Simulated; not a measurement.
## Molecular dynamics of K₅B₁₂Br₂O₂₀

input.yaml

```yaml
accuracy: low
crystal:
  lattice:
    - [-5.113226, -2.952122, 5.971591]
    - [5.113226, -2.952122, 5.971591]
    - [0.0, 5.904245, 5.971591]
  atoms:
    - { symbol: K, position: [0.25651622, 0.26485827, 0.79101446] }
    - { symbol: K, position: [0.79064628, 0.25591062, 0.28084274] }
    - { symbol: B, position: [0.19611921, 0.17891953, 0.44360817] }
    - { symbol: B, position: [0.44765386, 0.19336775, 0.18739962] }
    - { symbol: B, position: [0.17817074, 0.45242744, 0.19823274] }
    - { symbol: B, position: [0.05442152, 0.47877815, 0.48887484] }
    - { symbol: B, position: [0.49369593, 0.04868017, 0.46091396] }
    - { symbol: B, position: [0.45851807, 0.4993284, 0.04555072] }
    - { symbol: Br, position: [0.4631602, 0.53628092, 0.48528639] }
    - { symbol: O, position: [0.27165563, 0.26948367, 0.27739593] }
    - { symbol: O, position: [0.05907341, 0.42296364, 0.10553036] }
    - { symbol: O, position: [0.10392228, 0.06569178, 0.43182968] }
    - { symbol: O, position: [0.43205387, 0.09664371, 0.07633209] }
    - { symbol: O, position: [0.10260328, 0.31281677, 0.5359599] }
    - { symbol: O, position: [0.55592129, 0.10383506, 0.29916948] }
    - { symbol: O, position: [0.29098465, 0.5539893, 0.08700873] }
    - { symbol: O, position: [0.53783262, 0.32898567, 0.08187422] }
    - { symbol: O, position: [0.32927943, 0.11533738, 0.53090189] }
    - { symbol: O, position: [0.09281238, 0.55534146, 0.32151457] }
    - { symbol: K, position: [0.79934889, 0.79192414, 0.28120667] }
    - { symbol: K, position: [0.3111534, 0.77769779, 0.75514546] }
    - { symbol: K, position: [0.77749579, 0.27322662, 0.74897013] }
    - { symbol: B, position: [0.68313498, 0.69214111, 0.94650672] }
    - { symbol: B, position: [0.95948086, 0.68192628, 0.69594813] }
    - { symbol: B, position: [0.69226295, 0.94187181, 0.67647236] }
    - { symbol: B, position: [0.53011365, 0.98221409, 0.97198327] }
    - { symbol: B, position: [0.96482966, 0.53373091, 0.99337354] }
    - { symbol: B, position: [0.99767757, 0.95486356, 0.54423656] }
    - { symbol: Br, position: [0.98423517, 1.01473494, 0.96030983] }
    - { symbol: O, position: [0.77538208, 0.77749318, 0.77314937] }
    - { symbol: O, position: [0.59001242, 0.94295717, 0.56906003] }
    - { symbol: O, position: [0.55934175, 0.60461602, 0.92788227] }
    - { symbol: O, position: [0.94716695, 0.55992475, 0.61009046] }
    - { symbol: O, position: [0.57661101, 0.81555605, 0.06406286] }
    - { symbol: O, position: [0.04409716, 0.58385363, 0.83188878] }
    - { symbol: O, position: [0.82094001, 0.03712371, 0.56758218] }
    - { symbol: O, position: [0.06994314, 0.79400885, 0.60558938] }
    - { symbol: O, position: [0.80543957, 0.60085077, 0.05228599] }
    - { symbol: O, position: [0.59500145, 0.0287928, 0.80738155] }
basis:
  ecutwfc: 420.0
kpoints:
  mp_grid: { grid: [1, 1, 1] }
hamiltonian:
  xc: lda
scf:
  occupations: { method: fermi_dirac, width: 0.05 }
  lower_state_search: "off"
md:
  timestep: 1
  n_steps: 250
  ensemble: nvt_nose_hoover
  temperature: 910.0
  initial_velocities: maxwell_boltzmann
  seed: 311521
  nose_hoover: { tau: 50.0, chain_length: 3 }
```

Launched with:

```bash
$ dft run input.yaml --threads 1 --pin off --max-ram 3072MiB --backend cpu --events-out ev --progress --plain --runs-dir out
```

It goes on from the last frame of an earlier run, with new velocities.

Output, in part (step lines):

```
md step     0: t =     0.00 fs  T =   910.0 K  F+E_penalty+E_count = -25809.79725876 eV  E_kin = 4.469811 eV  conserved = -25805.32744800 eV  (16 SCF iters)
md step     1: t =     1.00 fs  T =   866.6 K  F+E_penalty+E_count = -25809.58155037 eV  E_kin = 4.256446 eV  conserved = -25805.32512481 eV  (13 SCF iters)
md step     2: t =     2.00 fs  T =   817.0 K  F+E_penalty+E_count = -25809.33557163 eV  E_kin = 4.013109 eV  conserved = -25805.32266175 eV  (13 SCF iters)
md step     3: t =     3.00 fs  T =   769.2 K  F+E_penalty+E_count = -25809.09803113 eV  E_kin = 3.778165 eV  conserved = -25805.32054957 eV  (13 SCF iters)
md step     4: t =     4.00 fs  T =   729.8 K  F+E_penalty+E_count = -25808.90247788 eV  E_kin = 3.584858 eV  conserved = -25805.31921462 eV  (13 SCF iters)
md step     5: t =     5.00 fs  T =   703.3 K  F+E_penalty+E_count = -25808.77055238 eV  E_kin = 3.454728 eV  conserved = -25805.31884495 eV  (7 SCF iters)
md step     6: t =     6.00 fs  T =   691.1 K  F+E_penalty+E_count = -25808.70890604 eV  E_kin = 3.394627 eV  conserved = -25805.31930832 eV  (6 SCF iters)
md step     7: t =     7.00 fs  T =   691.9 K  F+E_penalty+E_count = -25808.71099025 eV  E_kin = 3.398414 eV  conserved = -25805.32025414 eV  (6 SCF iters)
[... lines left out ...]
```

The steps, from the saved trajectory:

```
time (fs)  T (K)  potential energy less start (eV)  conserved less start (meV/atom)
      0.0    910                             0.000                             0.00
      8.0    703                             1.035                             0.16
     16.0    819                             0.512                             0.10
     24.0    871                             0.335                             0.03
     32.0    767                             0.944                             0.14
     40.0    758                             1.119                             0.14
     48.0    830                             0.933                             0.13
     56.0    970                             0.486                             0.21
     64.0    956                             0.798                             0.14
     72.0    858                             1.471                             0.20
     80.0   1054                             0.711                             0.11
     88.0   1125                             0.523                             0.05
     96.0    924                             1.617                             0.32
    104.0    938                             1.599                             0.18
    112.0    886                             1.894                             0.21
    120.0    900                             1.864                             0.22
    128.0    877                             2.000                             0.16
    136.0    805                             2.387                             0.26
    144.0    955                             1.691                             0.16
    152.0    885                             2.065                             0.24
    160.0    932                             1.865                             0.23
    168.0   1009                             1.495                             0.12
    176.0    846                             2.301                             0.25
    184.0    875                             2.170                             0.23
    192.0    882                             2.150                             0.18
    200.0    911                             2.035                             0.26
    208.0   1082                             1.211                             0.16
    216.0    945                             1.868                             0.23
    224.0    864                             2.245                             0.27
    232.0   1060                             1.251                             0.08
    240.0    880                             2.098                             0.36
    248.0   1061                             1.137                             0.15
```

The run went to its last step. The conserved energy stayed within 0.38 meV per atom of its start (net change 0.25 meV per atom), so the integration is sound. A run of 0.25 ps of so small a system gives no equilibrium averages. Limits of this set-up: coarse k mesh, odd electron count without spin, low accuracy level.

Mean squared displacements from the first frame to the last, about the centre of mass: K 0.49 Å², B 0.07 Å², Br 0.36 Å², O 0.16 Å².

Last frame:

```xyz
39
Lattice="-5.1132 -2.9521 5.9716 5.1132 -2.9521 5.9716 0.0000 5.9042 5.9716" Properties=species:S:1:pos:R:3
K -0.048 3.041 7.673
K -2.894 -1.679 7.841
B 0.108 1.502 4.793
B -1.298 -0.981 4.904
B 1.413 -0.760 4.718
B 2.354 1.227 5.797
B -2.366 1.119 5.795
B 0.346 -2.553 6.250
Br -0.163 0.234 9.396
O -0.041 -0.050 4.864
O 1.779 -1.139 3.400
O 0.108 2.098 3.538
O -1.598 -1.442 3.646
O 1.244 1.918 5.528
O -2.364 -0.237 5.670
O 1.491 -1.875 5.597
O -0.859 -2.106 5.659
O -1.104 1.856 5.623
O 2.502 0.103 4.982
K -0.169 -2.537 10.483
K 2.521 1.520 10.880
K -2.038 1.345 11.823
B 0.069 1.335 13.880
B -1.453 -0.995 13.912
B 1.271 -0.814 13.443
B 2.402 1.001 14.847
B -2.257 1.260 14.793
B 0.031 -2.707 14.792
Br 0.158 -0.146 17.868
O -0.001 -0.063 13.813
O 1.636 -1.038 12.036
O 0.502 2.118 12.746
O -1.734 -1.388 12.602
O 1.252 -4.344 8.979
O 2.732 2.914 8.490
O -4.029 0.722 7.985
O 3.869 0.949 8.877
O -1.143 -3.962 8.341
O -2.717 2.708 8.210
```

The run took 15 min on 1 thread of Arm Neoverse V2, on a shared host, peak memory 0.6 GiB.
